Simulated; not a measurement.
# Sc3As2: a trial structure relaxed

Where does Sc3As2 go from the start given, A-type sesquioxide type (P-3m1, No. 164)?

Program: an electronic-structure code. Level of theory: DFT PBE, scalar-relativistic, plane waves, PAW. These are calculated values, not measurements.

### 1 The starting structure

It takes space group P-3m1 (No. 164, trigonal). The conventional cell has a = 4.226 Å, b = 4.226 Å, c = 6.575 Å, α = 90.00°, β = 90.00°, γ = 120.00°. Sc (site symmetry -3m) has 6 As at 2.92 Å as nearest neighbours. Sc (site symmetry 3m) is surrounded by 4 As at 2.54 to 2.63 Å. Around As (site symmetry 3m) lie 7 Sc at 2.54 to 2.92 Å.

Structure file:

```
CELL_PARAMETERS angstrom
4.22601 0.00000 0.00000
-2.11300 3.65983 0.00000
0.00000 0.00000 6.57498
ATOMIC_POSITIONS crystal
Sc 0.00000 0.00000 0.00000
Sc 0.33333 0.66667 0.64500
Sc 0.66667 0.33333 0.35500
As 0.33333 0.66667 0.24500
As 0.66667 0.33333 0.75500
```

### 2 Probe: one point at the start

Contents of input.yaml:

```yaml
crystal:
  lattice:
    - [4.2260053897, 0.0, 0.0]
    - [-2.1130026949, 3.659828024, 0.0]
    - [0.0, 0.0, 6.5749779287]
  atoms:
    - { symbol: Sc, position: [0.0, 0.0, 0.0] }
    - { symbol: Sc, position: [0.3333333333, 0.6666666667, 0.645] }
    - { symbol: Sc, position: [0.6666666667, 0.3333333333, 0.355] }
    - { symbol: As, position: [0.3333333333, 0.6666666667, 0.245] }
    - { symbol: As, position: [0.6666666667, 0.3333333333, 0.755] }
basis:
  ecutwfc: 420
kpoints:
  mp_grid: { grid: [6, 6, 4] }
hamiltonian:
  xc: pbe
scf:
  occupations: { method: gaussian, width: 0.1 }
  lower_state_search: "off"
output:
  forces: true
  stress: true
  eigenvalues: true
```

Command:

```console
$ dft run input.yaml --threads 1 --pin off --max-ram 2560MiB --backend cpu --events-out ev --progress --plain --runs-dir out
```

What it wrote, cut to the lines that bear on the results:

```text
Warning: RAYON_NUM_THREADS=1 ignored (pool sized by the plan → 1); use --threads N
[...]
Pseudopotentials: kind: paw
Pseudopotential: Sc, paw, valence charge 11, recommended cutoff 420 eV (normal), Sc.paw
Pseudopotential: As, paw, valence charge 15, recommended cutoff 420 eV (normal), As.paw
Functional definition: PBE
[...]
Crystal: 5 atoms, lattice volume = 101.692 Å³
Basis set: ecut = 420 eV, 1971 PW (Γ), exchange–correlation on 60×60×90 points (8 copies of the dense FFT grid, shifted against one another)
Bands: 38, of which v1, the nominal top of the filled ones, is band 32 counted from 1 (31 counted from 0)
Symmetry: 12 space group operations
Space group: P-3m1 (ITA 164), of the structure as read, at distance tolerance 4.7e-5 Å
k-points: 24 of 144
[...]
SCF iter   1: F=—  HF=-16124.140221 eV  |F-HF|=—  |Δ(HF+E_count)|=         —  Δρ=7.65e-3  dr2=2.63e-1  ethr=1.77e-3  ⟨swp⟩=5.3  Hψ=3358  notcnv=0
[...]
SCF iter   8: F=-16124.115970 eV  HF=-16124.115970 eV  |F-HF|=1.40e-8  |Δ(HF+E_count)|=   4.73e-8  Δρ=5.30e-6  dr2=3.32e-8  ethr=1.59e-10  ⟨swp⟩=8.8  Hψ=3529  notcnv=0
[...]
SCF converged after 8 iterations
Free energy (F): -16124.115970 eV
[...]
E sigma→0 (E₀):  -16124.097614 eV
Entropy (-TS):   -0.036712 eV (-7.342 meV/atom)
Fermi energy:    11.745492 eV
[...]
--- Forces (eV/Å), atoms counted from 1 ---
  atom   1  Sc    -0.00000000    -0.00000000     0.00000000
  atom   2  Sc     0.00000000    -0.00000000     0.44542309
  atom   3  Sc    -0.00000000    -0.00000000    -0.44542309
  atom   4  As    -0.00000000    -0.00000000    -2.11680499
  atom   5  As     0.00000000     0.00000000     2.11680499
[...]
--- Stress (GPa, compression-positive) ---
        7.330700       0.000000       0.000000
        0.000000       7.330700       0.000000
        0.000000       0.000000      10.739089
  P = ⅓ Tr σ = 8.4668 GPa (84.668 kbar)
--- Band table (eV; the first three rows and the last of 24) ---
[...]
```

It took 3.1 s on 1 thread of Intel Xeon 6975P-C (Granite Rapids), shared host; peak memory 0.44 GiB.

From the probe: pressure 8.5 GPa, largest force 2.12 eV/Å, gap on this mesh none (metal). With stress or forces this large, a rough relaxation on a coarse mesh goes ahead of the careful one.

### 3 Rough relaxation on the coarse mesh

Changes to input.yaml since step 2:

```diff
@@ -24 +24,6 @@
   eigenvalues: true
+relax:
+  adjacent_minimum: "off"
+  f_tol: 0.04
+  max_steps: 70
+  cell: { stress_tol: 0.4 }
```

Command:

```console
$ dft run input.yaml --threads 1 --pin off --max-ram 2560MiB --backend cpu --events-out ev --progress --plain --runs-dir out
```

What it wrote:

```text
Warning: RAYON_NUM_THREADS=1 ignored (pool sized by the plan → 1); use --threads N
Engine: dft, x86_64-unknown-linux-gnu
[... 4 set-up lines as earlier in the session ...]
  parameter kappa = 0.804
  parameter beta = 0.06672455060314922
  exchange = pbe_x(kappa = kappa, mu = beta*pi^2/3)
  correlation = pbe_c(beta = beta)
Crystal: 5 atoms, lattice volume = 101.692 Å³
Basis set: ecut = 420 eV, 1971 PW (Γ), exchange–correlation on 60×60×90 points (8 copies of the dense FFT grid, shifted against one another)
Bands: 38, of which v1, the nominal top of the filled ones, is band 32 counted from 1 (31 counted from 0)
[... 2 set-up lines as earlier in the session ...]
k-points: 24 of 144
Non-local potential: Sc, projectors of the file, l = 0: 3, l = 1: 2, l = 2: 3, l = 3: 1
Non-local potential: As, projectors of the file, l = 0: 2, l = 1: 2, l = 2: 3, l = 3: 1
PAW form: soft (Blöchl's): semilocal exchange-correlation on the pseudo side does not see the compensation charge
PAW one-centre angular grid: Sc, 590 points (default); XC on 64 Gauss nodes
PAW one-centre angular grid: As, 590 points (default); XC on 64 Gauss nodes
Initial density: superposition of atomic densities (neutral atoms: chi_scale 0, normalization atom), corrected by the library's trained network
Initial wavefunctions: pseudopotential atomic-orbital guess
Functional: x = pbe(κ = 0.804, μ = 0.2195149727645171), c = pbe(β = 0.06672455060314922)
SCF iter   1: F=—  HF=-16124.140221 eV  |F-HF|=—  |Δ(HF+E_count)|=         —  Δρ=7.65e-3  dr2=2.63e-1  ethr=1.77e-3  ⟨swp⟩=5.3  Hψ=3358  notcnv=0
preconditioner: auto → Kerker (q_TF=auto, 2.519 Å⁻¹)  [metal: Δε(μ)=0.045 eV  Ē_g=5.869 eV  σ=0.100 eV  W_gap=0.25  n_scr=22 (ndim 8)  ℏωp=16.1 eV  f_vac=0.000  D(μ)=5.90/eV (n_scr^D=54)]
SCF iter   2: F=—  HF=-16124.121834 eV  |F-HF|=—  |Δ(HF+E_count)|=   1.84e-2  Δρ=3.47e-3  dr2=6.71e-2  ethr=4.18e-4  ⟨swp⟩=1.6  Hψ=1130  notcnv=0  defer=6
SCF iter   3: F=—  HF=-16124.116265 eV  |F-HF|=—  |Δ(HF+E_count)|=   5.57e-3  Δρ=7.56e-4  dr2=1.09e-3  ethr=1.07e-4  ⟨swp⟩=1.9  Hψ=938  notcnv=0  defer=6
SCF iter   4: F=—  HF=-16124.116157 eV  |F-HF|=—  |Δ(HF+E_count)|=   1.08e-4  Δρ=3.31e-4  dr2=2.71e-4  ethr=1.73e-6  ⟨swp⟩=2.0  Hψ=1574  notcnv=0  defer=6
SCF iter   5: F=—  HF=-16124.115994 eV  |F-HF|=—  |Δ(HF+E_count)|=   1.63e-4  Δρ=1.62e-4  dr2=7.84e-5  ethr=4.30e-7  ⟨swp⟩=2.0  Hψ=1557  notcnv=0  defer=6
SCF iter   6: F=—  HF=-16124.115972 eV  |F-HF|=—  |Δ(HF+E_count)|=   2.14e-5  Δρ=6.05e-5  dr2=6.82e-6  ethr=1.24e-7  ⟨swp⟩=3.0  Hψ=1648  notcnv=0  defer=21
SCF iter   7: F=—  HF=-16124.115970 eV  |F-HF|=—  |Δ(HF+E_count)|=   2.09e-6  Δρ=1.88e-5  dr2=4.71e-7  ethr=1.08e-8  ⟨swp⟩=2.0  Hψ=1573  notcnv=0  defer=21
SCF iter   8: F=-16124.115970 eV  HF=-16124.115970 eV  |F-HF|=1.40e-8  |Δ(HF+E_count)|=   4.72e-8  Δρ=5.30e-6  dr2=3.32e-8  ethr=1.59e-10  ⟨swp⟩=8.8  Hψ=3529  notcnv=0
SCF 1 converged in 8 iterations: F = -16124.115970 eV  dr2 = 3.32e-8
relax step   1: F+E_penalty+E_count = -16124.11597042 eV  Δ(F+E_penalty+E_count) = +0.000e0 eV  max|allowed force component| = 2.117e0 eV/Å  Δτ_max = 0.0000 Å  P = +8.467 GPa  Ω = 101.692 Å³  (8 SCF iters, dr2 threshold 1.00e-7 eV, accepted)
Crystal: 5 atoms, lattice volume = 108.126 Å³
Basis set: ecut = 420 eV, 2141 PW (Γ), exchange–correlation on 60×60×90 points (8 copies of the dense FFT grid, shifted against one another)
Initial density: handed on by an earlier stage of this run
Initial wavefunctions: those handed on with the density
iter 1 solved again at ethr=8.91e-4 eV; its pass at ethr=3.10e-3 eV (dr2=5.61e-1 eV) is discarded
SCF iter   1: F=—  HF=-16124.754848 eV  |F-HF|=—  |Δ(HF+E_count)|=         —  Δρ=1.50e-2  dr2=5.60e-1  ethr=8.91e-4  ⟨swp⟩=1.0  Hψ=5127  notcnv=0
preconditioner: auto → Kerker (q_TF=auto, 2.493 Å⁻¹)  [metal: Δε(μ)=0.077 eV  Ē_g=5.735 eV  σ=0.100 eV  W_gap=0.42  n_scr=22 (ndim 8)  ℏωp=15.6 eV  f_vac=0.000  D(μ)=4.10/eV (n_scr^D=34)]
SCF iter   2: F=—  HF=-16124.703057 eV  |F-HF|=—  |Δ(HF+E_count)|=   5.18e-2  Δρ=7.63e-3  dr2=1.41e-1  ethr=8.89e-4  ⟨swp⟩=2.6  Hψ=1112  notcnv=0
SCF iter   3: F=—  HF=-16124.685722 eV  |F-HF|=—  |Δ(HF+E_count)|=   1.73e-2  Δρ=1.72e-3  dr2=5.33e-3  ethr=2.23e-4  ⟨swp⟩=2.2  Hψ=1185  notcnv=0  defer=1
SCF iter   4: F=—  HF=-16124.685245 eV  |F-HF|=—  |Δ(HF+E_count)|=   4.77e-4  Δρ=5.07e-4  dr2=7.32e-4  ethr=8.47e-6  ⟨swp⟩=2.1  Hψ=1136  notcnv=0  defer=1
SCF iter   5: F=—  HF=-16124.685217 eV  |F-HF|=—  |Δ(HF+E_count)|=   2.80e-5  Δρ=1.97e-4  dr2=9.28e-5  ethr=1.16e-6  ⟨swp⟩=2.0  Hψ=1584  notcnv=0  defer=1
SCF iter   6: F=—  HF=-16124.685158 eV  |F-HF|=—  |Δ(HF+E_count)|=   5.86e-5  Δρ=1.13e-4  dr2=3.89e-5  ethr=1.47e-7  ⟨swp⟩=2.0  Hψ=1575  notcnv=0  defer=1
SCF iter   7: F=—  HF=-16124.685153 eV  |F-HF|=—  |Δ(HF+E_count)|=   5.64e-6  Δρ=3.84e-5  dr2=5.70e-6  ethr=6.18e-8  ⟨swp⟩=3.0  Hψ=1622  notcnv=0  defer=1
SCF iter   8: F=-16124.685152 eV  HF=-16124.685152 eV  |F-HF|=1.37e-7  |Δ(HF+E_count)|=   6.24e-7  Δρ=1.08e-5  dr2=2.31e-7  ethr=7.94e-10  ⟨swp⟩=4.6  Hψ=3816  notcnv=0
the search or the solves at the SCF's close seem to have found levels that the self-consistency loop had missed (the run counts 1). By its estimate they hold under 1e-12 electrons; where the run keeps them, the occupations were computed again with them
SCF 2 converged in 8 iterations: F = -16124.685152 eV  dr2 = 2.31e-7
relax step   2: F+E_penalty+E_count = -16124.68515194 eV  Δ(F+E_penalty+E_count) = -5.692e-1 eV  max|allowed force component| = 2.409e-1 eV/Å  Δτ_max = 0.1949 Å  P = -0.253 GPa  Ω = 108.126 Å³  energy of the carried Pulay correction = -1.110e-3 eV  (8 SCF iters, dr2 threshold 5.00e-7 eV, accepted)
Crystal: 5 atoms, lattice volume = 109.319 Å³
Basis set: ecut = 420 eV, 2105 PW (Γ), exchange–correlation on 60×60×90 points (8 copies of the dense FFT grid, shifted against one another)
iter 1 solved again at ethr=1.81e-3 eV; its pass at ethr=3.10e-3 eV (dr2=1.14e0 eV) is discarded
SCF iter   1: F=—  HF=-16124.868487 eV  |F-HF|=—  |Δ(HF+E_count)|=         —  Δρ=1.40e-2  dr2=1.15e0  ethr=1.81e-3  ⟨swp⟩=1.0  Hψ=4963  notcnv=0
preconditioner: auto → Kerker (q_TF=auto, 2.489 Å⁻¹)  [metal: Δε(μ)=0.024 eV  Ē_g=5.613 eV  σ=0.100 eV  W_gap=0.13  n_scr=34 (ndim 8)  ℏωp=15.5 eV  f_vac=0.000  D(μ)=4.97/eV (n_scr^D=36)]
SCF iter   2: F=—  HF=-16124.788132 eV  |F-HF|=—  |Δ(HF+E_count)|=   8.04e-2  Δρ=6.87e-3  dr2=3.39e-1  ethr=1.81e-3  ⟨swp⟩=2.5  Hψ=1242  notcnv=0  defer=3
SCF iter   3: F=—  HF=-16124.752504 eV  |F-HF|=—  |Δ(HF+E_count)|=   3.56e-2  Δρ=1.71e-3  dr2=8.18e-3  ethr=5.38e-4  ⟨swp⟩=2.8  Hψ=1243  notcnv=0  defer=7
SCF iter   4: F=—  HF=-16124.750768 eV  |F-HF|=—  |Δ(HF+E_count)|=   1.74e-3  Δρ=5.84e-4  dr2=1.25e-3  ethr=1.30e-5  ⟨swp⟩=2.0  Hψ=1213  notcnv=0  defer=7
SCF iter   5: F=—  HF=-16124.750579 eV  |F-HF|=—  |Δ(HF+E_count)|=   1.89e-4  Δρ=2.37e-4  dr2=1.28e-4  ethr=1.98e-6  ⟨swp⟩=2.0  Hψ=1071  notcnv=0  defer=7
SCF iter   6: F=—  HF=-16124.750444 eV  |F-HF|=—  |Δ(HF+E_count)|=   1.35e-4  Δρ=8.55e-5  dr2=1.45e-5  ethr=2.04e-7  ⟨swp⟩=2.0  Hψ=1588  notcnv=0  defer=8
SCF iter   7: F=—  HF=-16124.750436 eV  |F-HF|=—  |Δ(HF+E_count)|=   8.49e-6  Δρ=3.92e-5  dr2=2.91e-6  ethr=2.31e-8  ⟨swp⟩=2.0  Hψ=1580  notcnv=0  defer=8
SCF iter   8: F=-16124.750435 eV  HF=-16124.750435 eV  |F-HF|=7.82e-9  |Δ(HF+E_count)|=   9.58e-7  Δρ=1.44e-5  dr2=3.39e-7  ethr=7.94e-10  ⟨swp⟩=6.5  Hψ=4577  notcnv=0
SCF 3 converged in 8 iterations: F = -16124.750435 eV  dr2 = 3.39e-7
relax step   3: F+E_penalty+E_count = -16124.75043491 eV  Δ(F+E_penalty+E_count) = -6.528e-2 eV  max|allowed force component| = 5.938e-1 eV/Å  Δτ_max = 0.1196 Å  P = -1.808 GPa  Ω = 109.319 Å³  energy of the carried Pulay correction = -1.308e-3 eV  (8 SCF iters, dr2 threshold 5.00e-7 eV, accepted)
[... 12 lines left out ...]
relax step   4: F+E_penalty+E_count = -16124.80496477 eV  Δ(F+E_penalty+E_count) = -5.453e-2 eV  max|allowed force component| = 1.143e-1 eV/Å  Δτ_max = 0.0367 Å  P = -0.845 GPa  Ω = 108.443 Å³  energy of the carried Pulay correction = -1.163e-3 eV  (7 SCF iters, dr2 threshold 5.00e-7 eV, accepted)
[... 12 lines left out ...]
relax step   5: F+E_penalty+E_count = -16124.82467497 eV  Δ(F+E_penalty+E_count) = -1.971e-2 eV  max|allowed force component| = 6.564e-2 eV/Å  Δτ_max = 0.0336 Å  P = -0.208 GPa  Ω = 107.464 Å³  energy of the carried Pulay correction = -9.988e-4 eV  (7 SCF iters, dr2 threshold 5.00e-7 eV, accepted)
[... 12 lines left out ...]
relax step   6: F+E_penalty+E_count = -16124.83455596 eV  Δ(F+E_penalty+E_count) = -9.881e-3 eV  max|allowed force component| = 2.681e-2 eV/Å  Δτ_max = 0.0104 Å  P = +0.128 GPa  Ω = 107.119 Å³  energy of the carried Pulay correction = -9.407e-4 eV  (7 SCF iters, dr2 threshold 5.00e-7 eV, accepted)
Basis set: ecut = 420 eV, 2053 PW (Γ), exchange–correlation on 60×60×100 points (8 copies of the dense FFT grid, shifted against one another)
Initial wavefunctions: pseudopotential atomic-orbital guess (no wavefunctions were taken with the density)
iter 1 solved again at ethr=1.12e-8 eV; its pass at ethr=3.10e-3 eV (dr2=7.07e-6 eV) is discarded
SCF iter   1: F=—  HF=-16124.837136 eV  |F-HF|=—  |Δ(HF+E_count)|=         —  Δρ=1.44e-4  dr2=2.68e-6  ethr=1.12e-8  ⟨swp⟩=3.8  Hψ=5780  notcnv=0
preconditioner: auto → Kerker (q_TF=auto, 2.497 Å⁻¹)  [metal: Δε(μ)=0.040 eV  Ē_g=5.722 eV  σ=0.100 eV  W_gap=0.22  n_scr=34 (ndim 8)  ℏωp=15.6 eV  f_vac=0.000  D(μ)=4.77/eV (n_scr^D=36)]
SCF iter   2: F=—  HF=-16124.837124 eV  |F-HF|=—  |Δ(HF+E_count)|=   1.25e-5  Δρ=7.82e-5  dr2=8.24e-7  ethr=4.25e-9  ⟨swp⟩=2.0  Hψ=1556  notcnv=0
SCF iter   3: F=—  HF=-16124.837131 eV  |F-HF|=—  |Δ(HF+E_count)|=   7.66e-6  Δρ=1.38e-5  dr2=3.89e-8  ethr=1.31e-9  ⟨swp⟩=2.2  Hψ=1295  notcnv=0
iter 4 did not close the SCF: its close was put off for the readings that it lacked (scf_convergence_deferred on its scf_iter line)
SCF iter   4: F=-16124.837131 eV  HF=-16124.837131 eV  |F-HF|=5.93e-9  |Δ(HF+E_count)|=   1.27e-7  Δρ=2.04e-6  dr2=2.97e-9  ethr=6.18e-11  ⟨swp⟩=2.0  Hψ=1594  notcnv=0
iter 5 did not close the SCF: its close was put off for the readings that it lacked (scf_convergence_deferred on its scf_iter line)
SCF iter   5: F=-16124.837131 eV  HF=-16124.837131 eV  |F-HF|=6.00e-11  |Δ(HF+E_count)|=   6.48e-9  Δρ=4.94e-7  dr2=4.36e-10  ethr=4.71e-12  ⟨swp⟩=2.0  Hψ=1155  notcnv=0
SCF iter   6: F=-16124.837131 eV  HF=-16124.837131 eV  |F-HF|=1.46e-11  |Δ(HF+E_count)|=  1.09e-11  Δρ=1.57e-7  dr2=5.82e-11  ethr=1.00e-12  ⟨swp⟩=2.1  Hψ=2583  notcnv=0
SCF 7 converged in 6 iterations: F = -16124.837131 eV  dr2 = 5.82e-11
relax step   7: F+E_penalty+E_count = -16124.83713133 eV  Δ(F+E_penalty+E_count) = -2.575e-3 eV  max|allowed force component| = 2.645e-2 eV/Å  Δτ_max = 0.0000 Å  P = +0.164 GPa  Ω = 107.119 Å³  stress off target by 2.94e-1 GPa  SCF on the basis re-selected at this cell (its energy is not comparable with the rows above)  (6 SCF iters)
basis re-selected at this cell: Δ(F+E_penalty+E_count) = -2.575e-3 eV, ΔP = +0.036 GPa vs the last step (what re-selecting the basis moved, of the pressure what is left beyond the Pulay correction that the steps carried, after the strain that the cell walked since its last selection, with what the two solves' SCF thresholds leave and, on support functions, any second-order correction that the steps lacked; it is no measure of the basis error at this ecutwfc). The dense FFT grid was sized anew with the basis: this SCF ran on 30×30×50 points, the steps before it on 30×30×45, so part of this shift can come from that change (see relax.cell in the input reference). This SCF's stress stands 2.94e-1 GPa from its target on what of the cell is left free (relax.cell.stress_tol is 4.00e-1 GPa) and its largest allowed force component is 2.65e-2 eV/Å (relax.f_tol is 4.00e-2 eV/Å): within both
SCF converged after 6 iterations
Free energy (F): -16124.837131 eV
Harris-Foulkes:  -16124.837131 eV  (|F-HF|=1.46e-11)
Internal energy: -16124.813270 eV  (E = F + TS)
E sigma→0 (E₀):  -16124.825201 eV
Entropy (-TS):   -0.023861 eV (-4.772 meV/atom)
Fermi energy:    10.964093 eV
--- Per-component energies (eV) ---
  E_band       = -907.444385
  E_kinetic    = 995.737756
  E_local      = -6007.127674  (includes V_loc(G=0)·N_el)
  E_nonlocal   = -1092.224219
  E_hartree    = 2816.702185
  E_xc         = -475.212477
  E_vxc        = -551.210706  (∫ρ·V_xc dr)
  E_paw        = -6538.016652  (= ΣΔE_a)
  E_vpaw       = 113.975922  (= ΣTr[D̂ρ^β])
  E_aug_tail   = 0.000047  (compensation charges beyond the density's cutoff)
  E_ewald      = -5824.672235
  E_smearing   = -0.023861  (= −TS)
  E_closure    = -0.000000  (closes the sum)
  Σ components = -16124.837131   (vs F -16124.837131, Δ=0.00e0)
--- Forces (eV/Å), atoms counted from 1 ---
  atom   1  Sc     0.00000000    -0.00000000     0.00000000
  atom   2  Sc    -0.00000000     0.00000000     0.02411109
  atom   3  Sc     0.00000000     0.00000000    -0.02411109
  atom   4  As    -0.00000000     0.00000000    -0.02645377
  atom   5  As     0.00000000    -0.00000000     0.02645377
  max |Σ_I F_I| component: 2.89e-19 eV/Å
--- Stress (GPa, compression-positive) ---
        0.099141       0.000000      -0.000000
        0.000000       0.099141       0.000000
       -0.000000       0.000000       0.294456
  P = ⅓ Tr σ = 0.1642 GPa (1.642 kbar)
--- Band table (eV; the first three rows and the last of 24) ---
  k-point 0: bands = ["-38.9364", "-38.7182", "-38.6657", "-24.3306", "-24.3306", "-24.3306", "-24.3306", "-24.3285", "-24.3281", "-24.2937", "-24.2937", "-24.2935", "-24.2935", "-17.5837", "-17.5601", "-17.5601", "-17.4515", "-17.3954", "-17.3954", "-17.2917", "-17.2917", "-17.2749", "-0.8653", "0.1287", "5.9009", "8.3204", "8.3204", "8.7499", "8.8841", "8.8841", "10.9050", "10.9050", "11.5140", "12.4555", "12.6149", "12.6149", "12.8873", "12.8873"]
  k-point 1: bands = ["-38.9364", "-38.7184", "-38.6656", "-24.3307", "-24.3307", "-24.3305", "-24.3305", "-24.3286", "-24.3280", "-24.2937", "-24.2937", "-24.2935", "-24.2935", "-17.5887", "-17.5602", "-17.5602", "-17.4407", "-17.3951", "-17.3951", "-17.2919", "-17.2919", "-17.2808", "-0.7884", "0.0190", "6.1343", "8.1907", "8.1907", "8.2337", "9.0941", "9.0941", "11.0559", "11.0559", "11.7612", "12.1653", "12.1653", "12.3313", "12.3313", "12.6735"]
  k-point 2: bands = ["-38.9364", "-38.7185", "-38.6655", "-24.3308", "-24.3308", "-24.3304", "-24.3304", "-24.3286", "-24.3280", "-24.2937", "-24.2937", "-24.2935", "-24.2935", "-17.5932", "-17.5603", "-17.5603", "-17.4298", "-17.3948", "-17.3948", "-17.2921", "-17.2921", "-17.2873", "-0.6852", "-0.1162", "6.4782", "7.6797", "8.1024", "8.1024", "9.2713", "9.2713", "11.5005", "11.5005", "11.5160", "11.5160", "11.8640", "12.0274", "12.0274", "12.9192"]
  k-point 23: bands = ["-38.9339", "-38.6897", "-38.6897", "-24.3305", "-24.3305", "-24.3291", "-24.3291", "-24.3273", "-24.3273", "-24.2924", "-24.2923", "-24.2923", "-24.2923", "-17.5977", "-17.5977", "-17.5769", "-17.4589", "-17.4589", "-17.4315", "-17.2904", "-17.2732", "-17.2732", "0.3039", "0.3039", "6.7905", "6.8742", "6.8742", "7.7882", "8.6064", "8.6064", "10.2932", "11.2517", "11.2517", "12.0042", "12.1968", "12.9362", "12.9362", "13.1665"]
--- Relaxed structure (6 steps of the walk, 6 accepted, 1 SCFs on fresh bases) ---
  F+E_penalty+E_count = -16124.83713133 eV   max|allowed force component| = 2.645e-2 eV/Å   (the final SCF, on the basis selected at the relaxed cell)
  cell:  # Å, volume = 107.1192 Å³
    - [4.103543603790142, 2.8031093591812958e-11, 2.069191849752564e-17]
    - [-2.051771801919346, 3.553773006405392, 1.194648471465068e-17]
    - [3.21932640583738e-17, 4.004896570976875e-17, 7.3454508633724975]
  atoms:
    - { symbol: Sc, position: [-1.6619672057063886e-33, -8.595173201397279e-35, -5.934729841099874e-67] }
    - { symbol: Sc, position: [0.33333333333333337, 0.6666666666666667, 0.6378103343081237] }
    - { symbol: Sc, position: [0.6666666666666667, 0.33333333333333337, 0.3621896656918762] }
    - { symbol: As, position: [0.33333333333333337, 0.6666666666666667, 0.20654371400372032] }
    - { symbol: As, position: [0.6666666666666667, 0.33333333333333337, 0.7934562859962799] }
```

Wall time 22 s (1 thread of Intel Xeon 6975P-C (Granite Rapids), shared host); peak memory 0.48 GiB.

Step by step:

```csv
step,energy from step 1 (eV/cell),largest force component (eV/Å),pressure (GPa),volume (Å³)
1,0.0000,2.1168,8.47,101.69
2,-0.5692,0.2409,-0.25,108.13
3,-0.6345,0.5938,-1.81,109.32
4,-0.6890,0.1143,-0.85,108.44
5,-0.7087,0.0656,-0.21,107.46
6,-0.7186,0.0268,0.13,107.12
7,-0.7212,0.0265,0.16,107.12
```

Step 1 is the start. Step 7 repeats the geometry before it on a plane-wave basis chosen anew for that cell, so its energy need not be comparable with the rows above.

|  | before | after | change |
| --- | --- | --- | --- |
| a (Å) | 4.226 | 4.104 | -2.9 % |
| b (Å) | 4.226 | 4.104 | -2.9 % |
| c (Å) | 6.575 | 7.345 | +11.7 % |
| volume (Å³/atom) | 20.34 | 21.42 | +5.3 % |
| shortest distance (Å) | 2.545 | 2.631 | +3.4 % |
| space group (0.01 Å) | P-3m1 | P-3m1 | same |

Forces and stress were held to the start's 12 operations: a distortion of lower symmetry was not tested.

(Continued in part 2 of 2.)
